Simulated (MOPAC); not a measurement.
**CH2BF2N (SMILES FB1NC1F) at PM6-DH+ (COSMO chloroform)**

Wanted: a geometry optimisation of CH2BF2N. 

The results are computed with MOPAC 23.2.5.

7 further runs of the same task are left out: 3 that didn't finish, 4 set aside as unsound or not needed.

## (1) The structure to begin with

CH2BF2N has 7 atoms, charge 0, and is taken as a singlet. As SMILES, `FB1NC1F`. Geometry: relaxed at GFN2-xTB. The run starts from this shape.

Bond lengths: F1–B2 1.308 Å, B2–N3 1.356 Å, B2–C4 1.540 Å, N3–C4 1.448 Å, C4–F5 1.384 Å, N3–H6 1.001 Å, C4–H7 1.088 Å. Some angles: F1–B2–N3 142.9°, F1–B2–C4 157.5°, N3–B2–C4 59.6°, B2–N3–C4 66.5°, B2–C4–N3 53.9°, B2–C4–F5 120.9°, N3–C4–F5 114.4°, B2–N3–H6 160.2°, C4–N3–H6 132.6°, B2–C4–H7 130.1°.

## (2) A structure relaxation at PM6-DH+ (COSMO chloroform)

Contents of calc.mop:

```
PM6-DH+ EPS=4.71 SINGLET CYCLES=200 BFGS GNORM=0.1 AUX(PRECISION=6) THREADS=1
CH2BF2N
FB1NC1F
F     -2.233740 1     0.292980 1     0.405130 1
B     -0.954180 1     0.161440 1     0.166190 1
N      0.274220 1     0.427700 1     0.675230 1
C      0.314600 1    -0.253080 1    -0.602190 1
F      0.788360 1    -1.552660 1    -0.543740 1
H      0.987120 1     0.686560 1     1.328440 1
H      0.823620 1     0.237060 1    -1.429060 1
```

On the command line:

```bash
$ mopac calc.mop
```

calc.out:

```text
MOPAC v23.2.5
PM6-DH+ CALCULATION RESULTS
[...]
 *  GNORM      - EXIT WHEN GRADIENT NORM DROPS BELOW 0.100
[...]
           Empirical Formula: C H2 N F2 B  =     7 atoms
      MOLECULAR POINT GROUP   :   C1
[...]
 CYCLE:     1 TIME:   0.004 TIME LEFT:  2.00D  GRAD.:    49.699 HEAT: -109.9521
[...]
 CYCLE:    53 TIME:   0.016 TIME LEFT:  2.00D  GRAD.:     1.319 HEAT: -110.7052
[...]
     SCF FIELD WAS ACHIEVED
[...]
          FINAL HEAT OF FORMATION =       -110.70519 KCAL/MOL =    -463.19052 KJ/MOL
          VAN DER WAALS AREA      =         98.54 SQUARE ANGSTROMS
          DIELECTRIC ENERGY       =         -0.12078 EV
          COSMO AREA              =         98.54 SQUARE ANGSTROMS
          COSMO VOLUME            =         80.81 CUBIC ANGSTROMS
          GRADIENT NORM           =          1.31720          =       0.49786 PER ATOM
          IONIZATION POTENTIAL    =         10.587708 EV
          HOMO LUMO ENERGIES (EV) =        -10.588  0.521
          NO. OF FILLED LEVELS    =         14
          MOLECULAR WEIGHT        =         76.8403         POINT GROUP:  C1
[...]
                             CARTESIAN COORDINATES
   1    F       -2.274451285     0.226829804     0.360473694
   2    B       -0.967726436     0.163559914     0.208770209
   3    N        0.291455188     0.451439191     0.683615701
   4    C        0.330978605    -0.255404555    -0.626069419
   5    F        0.730904633    -1.552888017    -0.519934433
   6    H        0.986201800     0.729029620     1.337159248
   7    H        0.838082176     0.195119120    -1.482948541
           Empirical Formula: C H2 N F2 B  =     7 atoms
      MOLECULAR POINT GROUP   :   C1
[...]
              NET ATOMIC CHARGES AND DIPOLE CONTRIBUTIONS
  ATOM NO.   TYPE          CHARGE      No. of ELECS.   s-Pop       p-Pop
    1          F          -0.207175        7.2072     1.94899     5.25819
    2          B           0.485530        2.5145     0.89603     1.61844
    3          N          -0.490389        5.4904     1.50468     3.98571
    4          C           0.002858        3.9971     1.16336     2.83378
    5          F          -0.237945        7.2379     1.97077     5.26717
    6          H           0.293244        0.7068     0.70676
    7          H           0.153877        0.8461     0.84612
 DIPOLE           X         Y         Z       TOTAL
 POINT-CHG.     0.498     2.035    -0.109     2.098
 HYBRID         0.576    -0.078     0.675     0.890
 SUM            1.074     1.957     0.566     2.302
[...]
 * JOB ENDED NORMALLY *
[...]
```

Wall time 0.6 s (1 thread of Intel Xeon 6975P-C (Granite Rapids), shared host).

The path in brief:

| step | energy from the first frame kept (eV) | largest force (eV/Å) |
| --- | --- | --- |
| 0 | 0.0000 | 1.4815 |
| 3 | -0.0290 | 0.1757 |
| 6 | -0.0313 | 0.0845 |
| 9 | -0.0321 | 0.1015 |
| 12 | -0.0322 | 0.0675 |
| 15 | -0.0324 | 0.0480 |
| 18 | -0.0325 | 0.0272 |
| 21 | -0.0325 | 0.0259 |
| 24 | -0.0325 | 0.0263 |
| 27 | -0.0325 | 0.0419 |
| 30 | -0.0325 | 0.0572 |
| 33 | -0.0327 | 0.0371 |
| 36 | -0.0327 | 0.0366 |
| 39 | -0.0327 | 0.0361 |
| 42 | -0.0327 | 0.0356 |
| 45 | -0.0327 | 0.0355 |
| 48 | -0.0327 | 0.0354 |
| 51 | -0.0327 | 0.0349 |
| 52 | -0.0327 | 0.0349 |

After the run. Bond lengths: F1–B2 1.317 Å, B2–N3 1.376 Å, B2–C4 1.600 Å, N3–C4 1.489 Å, C4–F5 1.362 Å, N3–H6 0.993 Å, C4–H7 1.093 Å. Some angles: F1–B2–N3 149.1°, F1–B2–C4 151.4°, N3–B2–C4 59.5°, B2–N3–C4 67.8°, B2–C4–N3 52.8°, B2–C4–F5 116.6°, N3–C4–F5 113.1°, B2–N3–H6 157.7°, C4–N3–H6 133.9°, B2–C4–H7 132.7°.

## (3) Outcome

Level: PM6-DH+ (COSMO chloroform).

| quantity | value |
| --- | --- |
| dipole moment | 2.30 D |
| HOMO energy | -10.59 eV |
| LUMO energy | 0.52 eV |
| HOMO–LUMO gap | 11.11 eV |
| heat of formation | -110.7 kcal/mol |

In words: At the final geometry: Bond lengths: F1–B2 1.317 Å, B2–N3 1.376 Å, B2–C4 1.600 Å, N3–C4 1.489 Å, C4–F5 1.362 Å, N3–H6 0.993 Å, C4–H7 1.093 Å. Some angles: F1–B2–N3 149.1°, F1–B2–C4 151.4°, N3–B2–C4 59.5°, B2–N3–C4 67.8°, B2–C4–N3 52.8°, B2–C4–F5 116.6°, N3–C4–F5 113.1°, B2–N3–H6 157.7°, C4–N3–H6 133.9°, B2–C4–H7 132.7°. The optimisation stopped short of its gradient threshold. 
